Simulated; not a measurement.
# InPt3: the cost of one run

Program: an electronic-structure code. Level of theory: DFT PBE, scalar-relativistic, plane waves, PAW. These are calculated values, not measurements.

1 further run of the same task is left out (set aside as unsound or not needed).

### Step 1. The starting structure

It takes space group Pm-3m (No. 221, cubic). The conventional cell has a = 3.988 Å, b = 3.988 Å, c = 3.988 Å, α = 90.00°, β = 90.00°, γ = 90.00°. Around In (site symmetry m-3m) lie 12 Pt at 2.82 Å. Pt (site symmetry 4/mmm) has 4 In at 2.82 Å and 8 Pt at 2.82 Å as nearest neighbours.

Structure file:

```xyz
4
Lattice="3.9880 0.0000 0.0000 0.0000 3.9880 0.0000 0.0000 0.0000 3.9880" Properties=species:S:1:pos:R:3 pbc="T T T"
In    0.0000    0.0000    0.0000
Pt    1.9940    1.9940    0.0000
Pt    0.0000    1.9940    1.9940
Pt    1.9940    0.0000    1.9940
```

The structure comes from the Crystallography Open Database.

### Step 2. A change within the space group

The change: strain xx, yy, zz, yz, xz, xy = +4.3, +4.3, +4.3, +0.0, +0.0, +0.0 %.

input.yaml reads:

```yaml
crystal:
  lattice:
    - [4.1608798, 0.0, 0.0]
    - [0.0, 4.1608798, 0.0]
    - [0.0, 0.0, 4.1608798]
  atoms:
    - { symbol: In, position: [0.0, 0.0, 0.0] }
    - { symbol: Pt, position: [0.5, 0.5, 0.0] }
    - { symbol: Pt, position: [0.0, 0.5, 0.5] }
    - { symbol: Pt, position: [0.5, 0.0, 0.5] }
basis:
  ecutwfc: 420
kpoints:
  mp_grid: { grid: [10, 10, 10] }
hamiltonian:
  xc: pbe
scf:
  occupations: { method: gaussian, width: 0.1 }
output:
  forces: true
  stress: true
  eigenvalues: true
```

What time and memory should one allow on 1 thread of an Arm CPU, shared host?

About 12 s, with a peak of 0.4 GiB.
